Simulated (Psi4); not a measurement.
# MN15/aug-cc-pV5Z (density fitting, sweep point 4) run of HBr (hydrogen bromide)

Aim: the vertical ionisation energy of HBr (hydrogen bromide) at MN15/aug-cc-pV5Z (density fitting, sweep point 4), from 2 runs. 

Program for the calculation: Psi4 1.11.

**1. Starting point**

The species is HBr (2 atoms), meant as a singlet with charge 0. SMILES: `Br`. The coordinates come from a GFN2-xTB relaxation.

Bond lengths: Br1–H2 1.401 Å.

**2. A single-point energy at MN15/aug-cc-pV5Z (density fitting, sweep point 4)**

The input, calc.inp:

```
memory 1600 MB

molecule system {
  Br    -0.594900     0.214950    -0.300840
  H      0.594900    -0.214950     0.300840
  symmetry c1
}

set {
  basis                aug-cc-pV5Z
  puream               true
  scf_type             df
  dft_radial_points    99
  dft_spherical_points 590
}

energy("mn15")
```

Command:

```bash
$ psi4 -n 1 calc.inp calc.out
```

calc.out:

```text
[...]
  Running in c1 symmetry.
[...]
  Nuclear repulsion =   13.221146466516117
[...]
  Multiplicity = 1
[...]
  Nalpha       = 18
  Nbeta        = 18
[...]
    Number of basis functions: 220
[...]
   @DF-RKS iter   1: -2574.65930426373598   -1.07705e+00   1.10081e-02 ADIIS/DIIS
[...]
   @DF-RKS iter   7: -2575.15940277476511   -1.53932e-08   8.95045e-08 DIIS
[...]
    Orbital Energies [Eh]
    ---------------------
    Doubly Occupied:
       1A   -479.959439     2A    -61.214533     3A    -55.865752
       4A    -55.860657     5A    -55.860657     6A     -8.298592
       7A     -6.400347     8A     -6.387810     9A     -6.387810
      10A     -2.686347    11A     -2.682517    12A     -2.682517
      13A     -2.672759    14A     -2.672759    15A     -0.832658
      16A     -0.483477    17A     -0.350132    18A     -0.350132
[...]
  @DF-RKS Final Energy: -2575.15940277476511
   => Energetics <=
    Nuclear Repulsion Energy =             13.2211464665161174
    One-Electron Energy =               -3608.2591687564386120
    Two-Electron Energy =                1072.3389636772296853
    DFT Exchange-Correlation Energy =     -52.4603441620722961
    Empirical Dispersion Energy =           0.0000000000000000
    VV10 Nonlocal Energy =                  0.0000000000000000
    Total Energy =                      -2575.1594027747655673
[...]
 Multipole Moments:
 ------------------------------------------------------------------------------------
     Multipole            Electronic (a.u.)      Nuclear  (a.u.)        Total (a.u.)
 ------------------------------------------------------------------------------------
 L = 1.  Multiply by 2.5417464519 to convert [e a0] to [Debye]
 Dipole X            :          0.0000000            0.0000000            0.0000000
 Dipole Y            :          0.0000000            0.0000000            0.0000000
 Dipole Z            :         -1.1046641            1.4455699            0.3409058
 Magnitude           :                                                    0.3409058
[...]
```

Run time: 22 s. Hardware: 1 thread of Intel Xeon 6975P-C (Granite Rapids), shared host; peak memory 2.2 GiB.

**3. The doublet cation at the same level**

The input, brh.in:

```
memory 1.6 GB

molecule mol {
  1 2
  Br    -0.594900     0.214950    -0.300840
  H      0.594900    -0.214950     0.300840
  symmetry c1
}

set {
  basis aug-cc-pV5Z
  reference uks
  puream true
  scf_type df
  dft_radial_points 99
  dft_spherical_points 590
  maxiter 150
}

e = energy('mn15')
```

Command:

```bash
$ psi4 -n 1 brh.in brh.out
```

brh.out:

```text
[...]
  Running in c1 symmetry.
[...]
  Nuclear repulsion =   13.221146466516117
[...]
  Multiplicity = 2
[...]
  Nalpha       = 18
  Nbeta        = 17
[...]
    Number of basis functions: 220
[...]
   @DF-UKS iter   1: -2574.35923155714227   -7.76981e-01   1.03040e-02 ADIIS/DIIS
[...]
   @DF-UKS iter   7: -2574.73031251402881   -2.29246e-07   5.75822e-07 DIIS
[...]
   @S^2 Observed:                7.538991879E-01
[...]
    Orbital Energies [Eh]
    ---------------------
    Alpha Occupied:
       1A   -480.357169     2A    -61.610671     3A    -56.262356
       4A    -56.257983     5A    -56.252442     6A     -8.691254
       7A     -6.796395     8A     -6.785613     9A     -6.772167
      10A     -3.082532    11A     -3.081351    12A     -3.070848
      13A     -3.063388    14A     -3.061692    15A     -1.209431
      16A     -0.822891    17A     -0.742446    18A     -0.695059
    Alpha Virtual:
      19A     -0.257748    20A     -0.140223    21A     -0.101083
      22A     -0.085679    23A     -0.084738    24A     -0.079438
      25A     -0.070060    26A     -0.066440    27A     -0.066255
[...]
  @DF-UKS Final Energy: -2574.73031251402881
   => Energetics <=
    Nuclear Repulsion Energy =             13.2211464665161174
    One-Electron Energy =               -3594.4506339521012706
    Two-Electron Energy =                1058.7766418440598954
    DFT Exchange-Correlation Energy =     -52.2774668725039007
    Empirical Dispersion Energy =           0.0000000000000000
    VV10 Nonlocal Energy =                  0.0000000000000000
    Total Energy =                      -2574.7303125140292650
[...]
 Multipole Moments:
 ------------------------------------------------------------------------------------
     Multipole            Electronic (a.u.)      Nuclear  (a.u.)        Total (a.u.)
 ------------------------------------------------------------------------------------
 L = 1.  Multiply by 2.5417464519 to convert [e a0] to [Debye]
 Dipole X            :          0.0000000            0.0000000            0.0000000
 Dipole Y            :          0.0000000            0.0000000            0.0000000
 Dipole Z            :         -0.8681792            1.4455699            0.5773907
 Magnitude           :                                                    0.5773907
[...]
```

It took 33 s on 1 thread of Intel Xeon 6975P-C (Granite Rapids), shared host; peak memory 2.2 GiB.

**4. What came out**

Level: MN15/aug-cc-pV5Z (density fitting, sweep point 4).

| quantity | value |
| --- | --- |
| singlet HBr: total energy | -2575.15940 Eh |
| singlet HBr: dipole moment | 0.87 D |
| singlet HBr: HOMO energy | -9.53 eV |
| singlet HBr: LUMO energy | 0.21 eV |
| singlet HBr: HOMO–LUMO gap | 9.73 eV |
| doublet cation: total energy | -2574.73031 Eh |
| doublet cation: HOMO energy (highest over α and β) | -18.46 eV |
| doublet cation: LUMO energy (lowest over α and β) | -13.73 eV |
| doublet cation: ⟨S²⟩ | 0.754 |
| vertical ionisation energy (to the doublet cation) | 11.676 eV |

What this shows: The vertical ionisation energy comes to 11.68 eV (1127 kJ/mol). The negative HOMO energy of the first species, 9.53 eV, lies 2.15 eV below that difference.
